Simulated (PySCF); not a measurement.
# CdN⁺ (triplet): changing the method, part 2 of 3

PySCF 2.14.0; each run moves one setting of the base script, with the edits that it forces. Earlier steps stand in the parts before.

**3. CASSCF (ROHF)**

Variant 1 changes step after the SCF: analyze → casscf; SCF type: UKS → ROHF; functional: lc_wpbe → none (Hartree–Fock); active space: none → 6 electrons in 8 orbitals.

Input file input.py:

```python
from pyscf import gto, scf, mcscf

mol = gto.M(
    atom='Cd 0 0 0; N 0 0 2.155',
    basis='sbkjc',
    ecp={'Cd': 'sbkjc', 'N': 'sbkjc'},
    charge=1,
    spin=2,
    verbose=4,
)
mf = scf.ROHF(mol)
mf = mf.newton()
mf.kernel()
mc = mcscf.CASSCF(mf, 8, 6)
mc.kernel()
mc.analyze()
mf.dip_moment()
print('orbital energies (hartree):', mf.mo_energy[..., max(0, mol.nelec[1]-3):mol.nelec[0]+3].round(4))
```

Started as:

```bash
$ OMP_NUM_THREADS=1 python input.py
```

Output:

```text
[... 20 set-up lines left out, the same as in an earlier log ...]
******** <class 'pyscf.soscf.newton_ah.SecondOrderROHF'> ********
method = SecondOrderROHF
[... 12 set-up lines left out, the same as in an earlier log ...]
num. doubly occ = 11  num. singly occ = 2
******** <class 'pyscf.scf.rohf.ROHF'> Newton solver flags ********
[... 19 set-up lines left out, the same as in an earlier log ...]
WARN: HOMO 0.530861099962638 >= LUMO 0.530861099962645
[... 1 set-up line left out, the same as in an earlier log ...]
Initial guess E= -147.69660543374  |g|= 7.96896
macro= 0  E= -163.361178854799  delta_E= -15.6646  |g|= 6.84267  3 KF 15 JK
macro= 1  E= -169.161013288682  delta_E= -5.79983  |g|= 3.19814  3 KF 15 JK
macro= 2  E= -171.661218078638  delta_E= -2.5002  |g|= 1.56783  3 KF 15 JK
macro= 3  E= -172.922856968174  delta_E= -1.26164  |g|= 0.591905  3 KF 16 JK
macro= 4  E= -173.247389877578  delta_E= -0.324533  |g|= 0.518693  3 KF 16 JK
macro= 5  E= -173.798737184551  delta_E= -0.551347  |g|= 0.68137  3 KF 15 JK
macro= 6  E= -174.647991441994  delta_E= -0.849254  |g|= 0.367381  3 KF 17 JK
macro= 7  E= -175.028190934335  delta_E= -0.380199  |g|= 0.37085  3 KF 16 JK
macro= 8  E= -175.197083523015  delta_E= -0.168893  |g|= 0.147697  3 KF 18 JK
macro= 9  E= -175.220448539345  delta_E= -0.023365  |g|= 0.15388  3 KF 18 JK
macro= 10  E= -175.268936232408  delta_E= -0.0484877  |g|= 0.0658034  3 KF 20 JK
macro= 11  E= -175.292867770927  delta_E= -0.0239315  |g|= 0.0362381  3 KF 21 JK
macro= 12  E= -175.298718017076  delta_E= -0.00585025  |g|= 0.0337626  2 KF 7 JK
macro= 13  E= -175.298913711291  delta_E= -0.000195694  |g|= 0.000177179  3 KF 16 JK
macro= 14  E= -175.298913715109  delta_E= -3.81817e-09  |g|= 2.5247e-05  1 KF 6 JK
macro= 15  E= -175.298913715114  delta_E= -4.66116e-12  |g|= 9.97518e-06  1 KF 2 JK
Canonicalize SCF orbitals
macro X = 16  E=-175.298913715114  |g|= 9.97518e-06  total 44 KF 250 JK
converged SCF energy = -175.298913715114

******** <class 'pyscf.mcscf.mc1step.CASSCF'> ********
CAS (4e+2e, 8o), ncore = 9, nvir = 22
max_cycle_macro = 50
max_cycle_micro = 4
conv_tol = 1e-07
conv_tol_grad = None
orbital rotation max_stepsize = 0.02
orbital rotation threshold for CI restart = 0.01
augmented hessian ah_max_cycle = 30
augmented hessian ah_conv_tol = 1e-12
augmented hessian ah_linear dependence = 1e-14
augmented hessian ah_level shift = 1e-08
augmented hessian ah_start_tol = 2.5
augmented hessian ah_start_cycle = 3
augmented hessian ah_grad_trust_region = 3
kf_trust_region = 3
kf_interval = 4
ci_response_space = 4
ci_grad_trust_region = 3
with_dep4 0
natorb = False
canonicalization = True
sorting_mo_energy = False
ao2mo_level = 2
internal_rotation = False
******** <class 'pyscf.fci.direct_spin1.FCISolver'> ********
max. cycles = 50
conv_tol = 1e-08
davidson only = False
linear dependence = 1e-12
level shift = 0.001
max iter space = 12
nroots = 1
pspace_size = 400
spin = None
CASCI E = -175.333656569589  S^2 = 2.0000000
Set conv_tol_grad to 0.000316228
macro iter   1 ( 21 JK    4 micro), CASSCF E = -175.360956250484  dE = -2.72996809e-02  S^2 = 2.0000000
               |grad[o]|=0.111  |grad[c]|=0.0255  |ddm|=0.108  |maxRot[o]|=0.261
macro iter   2 ( 21 JK    4 micro), CASSCF E = -175.367276540501  dE = -6.32029002e-03  S^2 = 2.0000000
               |grad[o]|=0.0425  |grad[c]|=0.0245  |ddm|=0.0671  |maxRot[o]|=0.159
macro iter   3 ( 21 JK    4 micro), CASSCF E = -175.373160307083  dE = -5.88376658e-03  S^2 = 2.0000003
               |grad[o]|=0.0238  |grad[c]|=0.00996  |ddm|=0.023  |maxRot[o]|=0.159
macro iter   4 ( 21 JK    4 micro), CASSCF E = -175.378892002644  dE = -5.73169556e-03  S^2 = 2.0000003
               |grad[o]|=0.0166  |grad[c]|=0.00897  |ddm|=0.0179  |maxRot[o]|=0.159
macro iter   5 ( 21 JK    4 micro), CASSCF E = -175.382890963356  dE = -3.99896071e-03  S^2 = 2.0000002
               |grad[o]|=0.0123  |grad[c]|=0.00682  |ddm|=0.0107  |maxRot[o]|=0.146
macro iter   6 ( 16 JK    4 micro), CASSCF E = -175.384777841933  dE = -1.88687858e-03  S^2 = 2.0000001
               |grad[o]|=0.00857  |grad[c]|=0.00695  |ddm|=0.00995  |maxRot[o]|=0.136
macro iter   7 ( 20 JK    4 micro), CASSCF E = -175.384974897962  dE = -1.97056028e-04  S^2 = 2.0000000
               |grad[o]|=0.00533  |grad[c]|=0.00506  |ddm|=0.00392  |maxRot[o]|=0.0275
macro iter   8 ( 20 JK    4 micro), CASSCF E = -175.385113994508  dE = -1.39096546e-04  S^2 = 2.0000000
               |grad[o]|=0.00447  |grad[c]|=0.00489  |ddm|=0.00204  |maxRot[o]|= 0.02
macro iter   9 ( 20 JK    4 micro), CASSCF E = -175.385230523402  dE = -1.16528894e-04  S^2 = 2.0000000
               |grad[o]|=0.00396  |grad[c]|=0.00491  |ddm|=0.00137  |maxRot[o]|= 0.02
macro iter  10 ( 21 JK    4 micro), CASSCF E = -175.385229328380  dE =  1.19502170e-06  S^2 = 2.0000000
               |grad[o]|=0.00348  |grad[c]|=0.0036  |ddm|=0.000901  |maxRot[o]|=0.00112
macro iter  11 ( 20 JK    4 micro), CASSCF E = -175.385414893748  dE = -1.85565368e-04  S^2 = 2.0000000
               |grad[o]|=0.00363  |grad[c]|=0.00217  |ddm|=0.000669  |maxRot[o]|=0.042
macro iter  12 ( 13 JK    3 micro), CASSCF E = -175.385519356441  dE = -1.04462693e-04  S^2 = 2.0000000
               |grad[o]|=0.00227  |grad[c]|=0.00104  |ddm|=0.000536  |maxRot[o]|=0.0446
macro iter  13 ( 10 JK    3 micro), CASSCF E = -175.385536088646  dE = -1.67322051e-05  S^2 = 2.0000000
               |grad[o]|=0.000958  |grad[c]|=0.000283  |ddm|=0.000335  |maxRot[o]|=0.0225
macro iter  14 (  7 JK    2 micro), CASSCF E = -175.385536491733  dE = -4.03086403e-07  S^2 = 2.0000000
               |grad[o]|=0.000182  |grad[c]|=3.9e-05  |ddm|=0.000121  |maxRot[o]|=0.0038
macro iter  15 (  1 JK    1 micro), CASSCF E = -175.385536491885  dE = -1.51658242e-10  S^2 = 2.0000000
               |grad[o]|=2.26e-05  |grad[c]|=1.54e-05  |ddm|=    0  |maxRot[o]|=    0
1-step CASSCF converged in  15 macro (253 JK  53 micro) steps
CASSCF canonicalization
Density matrix diagonal elements [1.98308314 1.73638147 0.99428112 0.99428111 0.24294204 0.00806463
 0.00806462 0.03290187]
CASSCF energy = -175.385536491885
CASCI E = -175.385536491885  E(CI) = -12.6763542049227  S^2 = 2.0000000
Natural occ [1.98542719 1.750904   0.99431203 0.99431203 0.24942938 0.00954795
 0.00803371 0.00803371]
Natural orbital (expansion on meta-Lowdin AOs) in CAS space
               #1        #2        #3        #4        #5
0 Cd 4s          0.01622   0.07595  -0.00000  -0.00000  -0.07544
0 Cd 5s         -0.14635  -0.61715   0.00000   0.00000   0.63381
0 Cd 6s         -0.03484  -0.17866   0.00000   0.00000   0.24368
0 Cd 7s          0.02923   0.17197  -0.00000  -0.00000  -0.19053
0 Cd 4px        -0.00000  -0.00000  -0.01382   0.00909  -0.00000
0 Cd 4py        -0.00000  -0.00000  -0.00909  -0.01382  -0.00000
0 Cd 4pz         0.03499   0.02840  -0.00000  -0.00000   0.03722
0 Cd 5px         0.00000   0.00000   0.05432  -0.03572   0.00000
0 Cd 5py         0.00000   0.00000   0.03572   0.05432   0.00000
0 Cd 5pz        -0.08917  -0.05412   0.00000   0.00000  -0.11162
0 Cd 6px        -0.00000  -0.00000   0.06535  -0.04296  -0.00000
0 Cd 6py        -0.00000  -0.00000   0.04296   0.06535  -0.00000
0 Cd 6pz        -0.08802   0.03342   0.00000   0.00000  -0.12093
0 Cd 7px        -0.00000   0.00000   0.00271  -0.00178   0.00000
0 Cd 7py        -0.00000   0.00000   0.00178   0.00271   0.00000
0 Cd 7pz        -0.00569  -0.00970   0.00000   0.00000  -0.00289
0 Cd 4dxy       -0.00000  -0.00000   0.00000  -0.00000   0.00000
0 Cd 4dyz        0.00000   0.00000  -0.03313  -0.05039   0.00000
0 Cd 4dz^2       0.05744   0.01224  -0.00000  -0.00000   0.10911
0 Cd 4dxz        0.00000   0.00000  -0.05039   0.03313   0.00000
0 Cd 4dx2-y2    -0.00000  -0.00000  -0.00000  -0.00000   0.00000
0 Cd 5dxy       -0.00000  -0.00000   0.00000  -0.00000   0.00000
0 Cd 5dyz       -0.00000  -0.00000  -0.00729  -0.01108  -0.00000
0 Cd 5dz^2       0.01104  -0.00591  -0.00000  -0.00000   0.02968
0 Cd 5dxz       -0.00000  -0.00000  -0.01108   0.00729  -0.00000
0 Cd 5dx2-y2    -0.00000  -0.00000  -0.00000  -0.00000   0.00000
0 Cd 6dxy       -0.00000  -0.00000  -0.00000   0.00000  -0.00000
0 Cd 6dyz       -0.00000  -0.00000   0.02490   0.03787  -0.00000
0 Cd 6dz^2      -0.02360   0.00789  -0.00000  -0.00000  -0.02741
0 Cd 6dxz       -0.00000  -0.00000   0.03787  -0.02490  -0.00000
0 Cd 6dx2-y2    -0.00000  -0.00000   0.00000   0.00000  -0.00000
1 N 2s          -0.96194   0.15825   0.00000   0.00000  -0.02583
1 N 3s          -0.15492   0.03806   0.00000   0.00000  -0.01604
1 N 2px          0.00000   0.00000   0.80146  -0.52695   0.00000
1 N 2py          0.00000   0.00000   0.52695   0.80146   0.00000
1 N 2pz          0.07687   0.69730  -0.00000  -0.00000   0.67337
1 N 3px          0.00000   0.00000   0.21054  -0.13843   0.00000
1 N 3py          0.00000   0.00000   0.13843   0.21054   0.00000
1 N 3pz         -0.00907   0.18426  -0.00000  -0.00000   0.02341
               #6        #7        #8
0 Cd 4s         -0.01765  -0.00000  -0.00000
0 Cd 5s          0.08591   0.00000   0.00000
0 Cd 6s          0.00637   0.00000   0.00000
0 Cd 7s         -0.02796  -0.00000  -0.00000
0 Cd 4px        -0.00000   0.03220  -0.04519
0 Cd 4py        -0.00000  -0.04519  -0.03220
0 Cd 4pz        -0.11339  -0.00000  -0.00000
0 Cd 5px         0.00000  -0.16321   0.22910
0 Cd 5py         0.00000   0.22910   0.16321
0 Cd 5pz         0.62491   0.00000   0.00000
0 Cd 6px        -0.00000  -0.16531   0.23204
0 Cd 6py        -0.00000   0.23204   0.16531
0 Cd 6pz         0.50543   0.00000   0.00000
0 Cd 7px         0.00000  -0.01217   0.01709
0 Cd 7py         0.00000   0.01709   0.01217
0 Cd 7pz         0.07097   0.00000   0.00000
0 Cd 4dxy       -0.00000  -0.00000   0.00000
0 Cd 4dyz        0.00000  -0.06284  -0.04477
0 Cd 4dz^2      -0.03648  -0.00000  -0.00000
0 Cd 4dxz        0.00000   0.04477  -0.06284
0 Cd 4dx2-y2    -0.00000  -0.00000  -0.00000
0 Cd 5dxy        0.00000  -0.00000  -0.00000
0 Cd 5dyz       -0.00000   0.00160   0.00114
0 Cd 5dz^2       0.05186   0.00000   0.00000
0 Cd 5dxz       -0.00000  -0.00114   0.00160
0 Cd 5dx2-y2     0.00000   0.00000  -0.00000
0 Cd 6dxy        0.00000  -0.00000   0.00000
0 Cd 6dyz       -0.00000   0.17823   0.12697
0 Cd 6dz^2       0.25452   0.00000   0.00000
0 Cd 6dxz       -0.00000  -0.12697   0.17823
0 Cd 6dx2-y2     0.00000  -0.00000  -0.00000
1 N 2s          -0.19425  -0.00000  -0.00000
1 N 3s           0.45196   0.00000   0.00000
1 N 2px          0.00000   0.16187  -0.22722
1 N 2py          0.00000  -0.22722  -0.16187
1 N 2pz          0.12384   0.00000   0.00000
1 N 3px         -0.00000  -0.48701   0.68362
1 N 3py         -0.00000   0.68362   0.48701
1 N 3pz          0.03843   0.00000   0.00000
<mo_coeff-mcscf|mo_coeff-hf>  1      1        0.99994170
<mo_coeff-mcscf|mo_coeff-hf>  2      4        0.99990980
<mo_coeff-mcscf|mo_coeff-hf>  3      2        0.77390430
<mo_coeff-mcscf|mo_coeff-hf>  3      3       -0.63327455
<mo_coeff-mcscf|mo_coeff-hf>  4      2        0.63327452
<mo_coeff-mcscf|mo_coeff-hf>  4      3        0.77390427
<mo_coeff-mcscf|mo_coeff-hf>  5      10       0.91727111
<mo_coeff-mcscf|mo_coeff-hf>  6      8        0.95424809
<mo_coeff-mcscf|mo_coeff-hf>  7      9        0.95424808
<mo_coeff-mcscf|mo_coeff-hf>  8      7        0.99938020
<mo_coeff-mcscf|mo_coeff-hf>  9      6        0.99938024
<mo_coeff-mcscf|mo_coeff-hf>  10     5       -0.91612147
<mo_coeff-mcscf|mo_coeff-hf>  11     11       0.99358105
<mo_coeff-mcscf|mo_coeff-hf>  12     12       0.99991771
<mo_coeff-mcscf|mo_coeff-hf>  13     13       0.99991771
<mo_coeff-mcscf|mo_coeff-hf>  14     14       0.93606126
<mo_coeff-mcscf|mo_coeff-hf>  15     15       0.42546969
<mo_coeff-mcscf|mo_coeff-hf>  15     24       0.60687398
<mo_coeff-mcscf|mo_coeff-hf>  15     27       0.56952866
<mo_coeff-mcscf|mo_coeff-hf>  16     16       0.42546952
<mo_coeff-mcscf|mo_coeff-hf>  16     25       0.60687359
<mo_coeff-mcscf|mo_coeff-hf>  16     28       0.56952920
<mo_coeff-mcscf|mo_coeff-hf>  17     17       0.66312593
<mo_coeff-mcscf|mo_coeff-hf>  18     15      -0.89858321
<mo_coeff-mcscf|mo_coeff-hf>  19     16      -0.89858328
<mo_coeff-mcscf|mo_coeff-hf>  20     18       0.96173779
<mo_coeff-mcscf|mo_coeff-hf>  21     17      -0.64521013
<mo_coeff-mcscf|mo_coeff-hf>  21     21       0.69478239
<mo_coeff-mcscf|mo_coeff-hf>  22     19       0.86599365
<mo_coeff-mcscf|mo_coeff-hf>  22     20       0.47765171
<mo_coeff-mcscf|mo_coeff-hf>  23     19      -0.47765171
<mo_coeff-mcscf|mo_coeff-hf>  23     20       0.86599365
<mo_coeff-mcscf|mo_coeff-hf>  24     21      -0.49450995
<mo_coeff-mcscf|mo_coeff-hf>  24     26       0.77097414
<mo_coeff-mcscf|mo_coeff-hf>  25     22       0.99683542
<mo_coeff-mcscf|mo_coeff-hf>  26     23       0.99683542
<mo_coeff-mcscf|mo_coeff-hf>  27     25      -0.62689542
<mo_coeff-mcscf|mo_coeff-hf>  27     28       0.60755984
<mo_coeff-mcscf|mo_coeff-hf>  28     24      -0.62689494
<mo_coeff-mcscf|mo_coeff-hf>  28     27       0.60756034
<mo_coeff-mcscf|mo_coeff-hf>  29     29       0.88697870
<mo_coeff-mcscf|mo_coeff-hf>  30     30       0.92785217
<mo_coeff-mcscf|mo_coeff-hf>  31     32       0.96626006
<mo_coeff-mcscf|mo_coeff-hf>  32     31       0.96626006
<mo_coeff-mcscf|mo_coeff-hf>  33     33      -0.51697730
<mo_coeff-mcscf|mo_coeff-hf>  33     34       0.85529869
<mo_coeff-mcscf|mo_coeff-hf>  34     33       0.85529869
<mo_coeff-mcscf|mo_coeff-hf>  34     34       0.51697730
<mo_coeff-mcscf|mo_coeff-hf>  35     35       0.99425896
<mo_coeff-mcscf|mo_coeff-hf>  36     36       0.61233152
<mo_coeff-mcscf|mo_coeff-hf>  36     37       0.78982091
<mo_coeff-mcscf|mo_coeff-hf>  37     36       0.78982091
<mo_coeff-mcscf|mo_coeff-hf>  37     37      -0.61233152
<mo_coeff-mcscf|mo_coeff-hf>  38     38       0.99916471
<mo_coeff-mcscf|mo_coeff-hf>  39     39       0.99999994
** Largest CI components **
  [alpha occ-orbitals] [beta occ-orbitals]            CI coefficient
  [0 1 2 3]            [0 1]                          -0.894982649709
  [0 1 2 3]            [0 4]                           0.242462355938
  [0 1 2 4]            [0 3]                           0.134624673282
  [0 1 3 4]            [0 2]                          -0.134624665905
  [0 2 3 4]            [0 4]                           0.242134099326
 ** Mulliken pop on meta-lowdin orthogonal AOs  **
 ** Mulliken pop  **
pop of  0 Cd 4s           1.73984
pop of  0 Cd 5s           0.90871
pop of  0 Cd 6s           0.07778
pop of  0 Cd 7s           0.23771
pop of  0 Cd 4px          1.83269
pop of  0 Cd 4py          1.83269
pop of  0 Cd 4pz          1.83670
pop of  0 Cd 5px          0.04198
pop of  0 Cd 5py          0.04198
pop of  0 Cd 5pz          0.06459
pop of  0 Cd 6px          0.00739
pop of  0 Cd 6py          0.00739
pop of  0 Cd 6pz          0.02470
pop of  0 Cd 7px          0.12975
pop of  0 Cd 7py          0.12975
pop of  0 Cd 7pz          0.12792
pop of  0 Cd 4dxy         1.66954
pop of  0 Cd 4dyz         1.66747
pop of  0 Cd 4dz^2        1.66302
pop of  0 Cd 4dxz         1.66747
pop of  0 Cd 4dx2-y2      1.66954
pop of  0 Cd 5dxy         0.19722
pop of  0 Cd 5dyz         0.19733
pop of  0 Cd 5dz^2        0.19422
pop of  0 Cd 5dxz         0.19733
pop of  0 Cd 5dx2-y2      0.19722
pop of  0 Cd 6dxy         0.13325
pop of  0 Cd 6dyz         0.13603
pop of  0 Cd 6dz^2        0.12332
pop of  0 Cd 6dxz         0.13603
pop of  0 Cd 6dx2-y2      0.13325
pop of  1 N 2s            1.88865
pop of  1 N 3s            0.05304
pop of  1 N 2px           0.91890
pop of  1 N 2py           0.91890
pop of  1 N 2pz           0.99267
pop of  1 N 3px           0.07081
pop of  1 N 3py           0.07081
pop of  1 N 3pz           0.06243
 ** Mulliken atomic charges  **
charge of    0Cd =      0.97622
charge of    1N =      0.02378
Mulliken spin population analysis on meta-Lowdin AOs:
 ** Mulliken pop on meta-lowdin orthogonal AOs  **
 ** Mulliken pop  **
pop of  0 Cd 4s          -0.00341
pop of  0 Cd 5s          -0.23282
pop of  0 Cd 6s          -0.02576
pop of  0 Cd 7s          -0.01944
pop of  0 Cd 4px          0.00029
pop of  0 Cd 4py          0.00029
pop of  0 Cd 4pz          0.00042
pop of  0 Cd 5px          0.00471
pop of  0 Cd 5py          0.00471
pop of  0 Cd 5pz         -0.00077
pop of  0 Cd 6px          0.00655
pop of  0 Cd 6py          0.00655
pop of  0 Cd 6pz         -0.00728
pop of  0 Cd 7px          0.00001
pop of  0 Cd 7py          0.00001
pop of  0 Cd 7pz         -0.00001
pop of  0 Cd 4dxy        -0.00000
pop of  0 Cd 4dyz         0.00354
pop of  0 Cd 4dz^2        0.00116
pop of  0 Cd 4dxz         0.00354
pop of  0 Cd 4dx2-y2     -0.00000
pop of  0 Cd 5dxy         0.00000
pop of  0 Cd 5dyz         0.00017
pop of  0 Cd 5dz^2       -0.00001
pop of  0 Cd 5dxz         0.00017
pop of  0 Cd 5dx2-y2      0.00000
pop of  0 Cd 6dxy         0.00000
pop of  0 Cd 6dyz         0.00236
pop of  0 Cd 6dz^2       -0.00080
pop of  0 Cd 6dxz         0.00236
pop of  0 Cd 6dx2-y2      0.00000
pop of  1 N 2s            0.02408
pop of  1 N 3s           -0.00812
pop of  1 N 2px           0.87354
pop of  1 N 2py           0.87354
pop of  1 N 2pz           0.35235
pop of  1 N 3px           0.06693
pop of  1 N 3py           0.06693
pop of  1 N 3pz           0.00419
 ** Mulliken atomic charges  **
charge of    0Cd =     20.25344
charge of    1N =      2.74656
spop of 0 Cd 4s        -0.00341
spop of 0 Cd 5s        -0.23282
spop of 0 Cd 6s        -0.02576
spop of 0 Cd 7s        -0.01944
spop of 0 Cd 4px        0.00029
spop of 0 Cd 4py        0.00029
spop of 0 Cd 4pz        0.00042
spop of 0 Cd 5px        0.00471
spop of 0 Cd 5py        0.00471
spop of 0 Cd 5pz       -0.00077
spop of 0 Cd 6px        0.00655
spop of 0 Cd 6py        0.00655
spop of 0 Cd 6pz       -0.00728
spop of 0 Cd 7px        0.00001
spop of 0 Cd 7py        0.00001
spop of 0 Cd 7pz       -0.00001
spop of 0 Cd 4dxy      -0.00000
spop of 0 Cd 4dyz       0.00354
spop of 0 Cd 4dz^2      0.00116
spop of 0 Cd 4dxz       0.00354
spop of 0 Cd 4dx2-y2   -0.00000
spop of 0 Cd 5dxy       0.00000
spop of 0 Cd 5dyz       0.00017
spop of 0 Cd 5dz^2     -0.00001
spop of 0 Cd 5dxz       0.00017
spop of 0 Cd 5dx2-y2    0.00000
spop of 0 Cd 6dxy       0.00000
spop of 0 Cd 6dyz       0.00236
spop of 0 Cd 6dz^2     -0.00080
spop of 0 Cd 6dxz       0.00236
spop of 0 Cd 6dx2-y2    0.00000
spop of 1 N 2s          0.02408
spop of 1 N 3s         -0.00812
spop of 1 N 2px         0.87354
spop of 1 N 2py         0.87354
spop of 1 N 2pz         0.35235
spop of 1 N 3px         0.06693
spop of 1 N 3py         0.06693
spop of 1 N 3pz         0.00419
Mulliken atomic spins:
spin of  0Cd =     -0.25344
spin of  1N =      2.25344

WARN: System has nonzero charge 1; the dipole moment is origin-dependent.
Location of origin: [0. 0. 0.]

Dipole moment(X, Y, Z, Debye): -0.00003, -0.00006, -3.23417
orbital energies (hartree): [-1.0465 -1.0284 -0.5881 -0.3704 -0.3704 -0.2617 -0.1362 -0.1362]
```

Run time: 13 s. Hardware: 1 thread of Intel Xeon Platinum 8175M at 2.50GHz, shared host.

This run: E(SCF) = -175.298914 Eh, E(CAS) − E(SCF) = -0.08662 Eh.

Natural occupations of the active orbitals: 1.99, 1.75, 0.99, 0.99, 0.25, 0.01, 0.01, 0.01. 2 lie more than 0.1 from a whole number, so several configurations matter.

(Part 2 of 3 ends here.)
